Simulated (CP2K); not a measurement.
# CH4BrSi (SMILES C[SiH]Br): an attempt with CP2K

Aim: the energy of CH4BrSi.

Program for the calculation: CP2K 2026.2.

1 further run of the same task is left out (it didn't finish).

## (1) The structure to begin with

The species is CH4BrSi (7 atoms), meant as a doublet with charge 0. SMILES: `C[SiH]Br`. The coordinates come from a GFN2-xTB relaxation.

Bond lengths: C1–Si2 1.894 Å, Si2–Br3 2.251 Å, C1–H4 1.086 Å, C1–H5 1.089 Å, C1–H6 1.087 Å, Si2–H7 1.459 Å. Angles: C1–Si2–Br3 108.3°, C1–Si2–H7 114.4°, Br3–Si2–H7 104.7°, Si2–C1–H4 111.0°, Si2–C1–H5 110.3°, Si2–C1–H6 111.6°, H4–C1–H5 108.0°, H4–C1–H6 108.1°, H5–C1–H6 107.7°.

## (2) The job

Contents of molecule.inp:

```
&FORCE_EVAL
    METHOD QUICKSTEP
    &DFT
        MULTIPLICITY 2
        UKS T
        # Quickstep
        &QS
            METHOD XTB
            EPS_DEFAULT 1.0E-10
            &XTB
                GFN_TYPE TBLITE
                &TBLITE
                    METHOD GFN2
                &END TBLITE
                CHECK_ATOMIC_CHARGES F
            &END XTB
        &END QS
        # isolated system
        &POISSON
            PERIODIC NONE
            POISSON_SOLVER ANALYTIC
        &END POISSON
        # SCF settings
        &SCF
            SCF_GUESS ATOMIC
            EPS_SCF 1.0E-07
            MAX_SCF 3
            ADDED_MOS 2
            &DIAGONALIZATION
                ALGORITHM STANDARD
            &END DIAGONALIZATION
            &MIXING
                METHOD DIRECT_P_MIXING
                ALPHA 0.4
            &END MIXING
        &END SCF
        &PRINT
            &MOMENTS
                PERIODIC F
                REFERENCE COM
                MAX_MOMENT 1
            &END MOMENTS
            &MO ON
                ENERGIES T
                OCCUPATION_NUMBERS T
                NDIGITS 6
                &EACH
                    QS_SCF 0
                &END EACH
                ADD_LAST NUMERIC
            &END MO
            &HIRSHFELD OFF
            &END HIRSHFELD
        &END PRINT
    &END DFT
    &SUBSYS
        # box in angstrom
        &CELL
            ABC 19.2 19.8 17.8
            PERIODIC NONE
        &END CELL
        &COORD
            C      8.624695    10.811510     8.644750
            Si    10.336305    10.034370     8.880140
            Br    10.067345     7.987760     9.778310
            H      8.704725    11.812240     8.230760
            H      8.108295    10.882990     9.601140
            H      8.004385    10.219090     7.976920
            H     11.195615    10.742370     9.823080
        &END COORD
    &END SUBSYS
&END FORCE_EVAL

&GLOBAL
    PROJECT_NAME molecule
    RUN_TYPE ENERGY
    PRINT_LEVEL MEDIUM
&END GLOBAL
```

Started as:

```console
OMP_NUM_THREADS=1 cp2k.psmp -i molecule.inp > molecule.out 2>&1
```

Output:

```text
CP2K| version string:                                       CP2K version 2026.2
 CP2K| Input file name                                              molecule.inp

 GLOBAL| Basis set file name                                           BASIS_SET
 GLOBAL| Potential file name                                           POTENTIAL
 GLOBAL| Coordinate file name                                      __STD_INPUT__
 GLOBAL| Method name                                                        CP2K
 GLOBAL| Project name                                                   molecule
 GLOBAL| Run type                                                         ENERGY
 GLOBAL| FFT library                                                       FFTW3
 GLOBAL| Diagonalization library                                       ScaLAPACK
 GLOBAL| Global print level                                               MEDIUM
 GLOBAL| Total number of message passing processes                             1
 GLOBAL| Number of threads for this process                                    1
 GLOBAL| CPU model name                                                  UNKNOWN

[... 48 lines left out ...]
 xTB| tblite SCC mixer min weight:                                     1.000E+00
[... 1 line left out ...]
 xTB| tblite SCC mixer weight factor:                                  1.000E-02
[... 152 lines left out ...]
  Core Hamiltonian energy:                                    -10.10437960906410
[... 1 line left out ...]
  Electrostatic energy:                                         0.20801040330622
[... 1 line left out ...]
  Non-self consistent dispersion energy:                        0.00000100763879
[... 2 lines left out ...]
  Fermi energy:                                                -0.24772907777428
[... 1 line left out ...]
  Total energy:                                                -9.82607020465155
  Total energy (extrapolated to T->0):                         -9.82606464030273

 *******************************************************************************
 *   ___                                                                       *
 *  /   \                                                                      *
 * [ABORT]                                                                     *
 *  \___/     SCF run NOT converged. To continue the calculation regardless,   *
 *    |             please set the keyword IGNORE_CONVERGENCE_FAILURE.         *
 *  O/|                                                                        *
 * /| |                                                                        *
 * / \                                                            qs_scf.F:702 *
 *******************************************************************************

 ===== Routine Calling Stack =====

            3 scf_env_do_scf
            2 qs_energies
            1 CP2K

Program received signal SIGABRT: Process abort signal.

Backtrace for this error:
#0  0x41acff1cf957 in ???
#1  0x41ad1fa84cac in __pthread_kill_implementation
#2  0x41ad1fa2bfb7 in raise
#3  0x41ad1fa15d37 in abort
#4  0x41acff8a2d83 in ???
#5  0x41acff8a4297 in ???
#6  0x41ad007799ab in ???
#7  0x41ad00783c7b in ???
#8  0x41ad005f555b in ???
#9  0x41acff27a0cf in ???
#10  0x41acffb5745f in ???
#11  0x41acffb59d0b in ???
#12  0x41acff270db3 in ???
#13  0x41acff26ef13 in ???
#14  0x41ad1fa16573 in __libc_start_call_main
#15  0x41ad1fa16657 in __libc_start_main_impl
#16  0x41acff26f06f in ???
#17  0xffffffffffffffff in ???
```

It took 0.34 s on 1 thread of Arm Neoverse N1, shared host; peak memory 0.14 GiB.

## (3) Diagnosis

The iterations ended before the threshold was met.

The log says `\___/     SCF run NOT converged. To continue the calculation regardless,`. What is wrong: few scf steps.
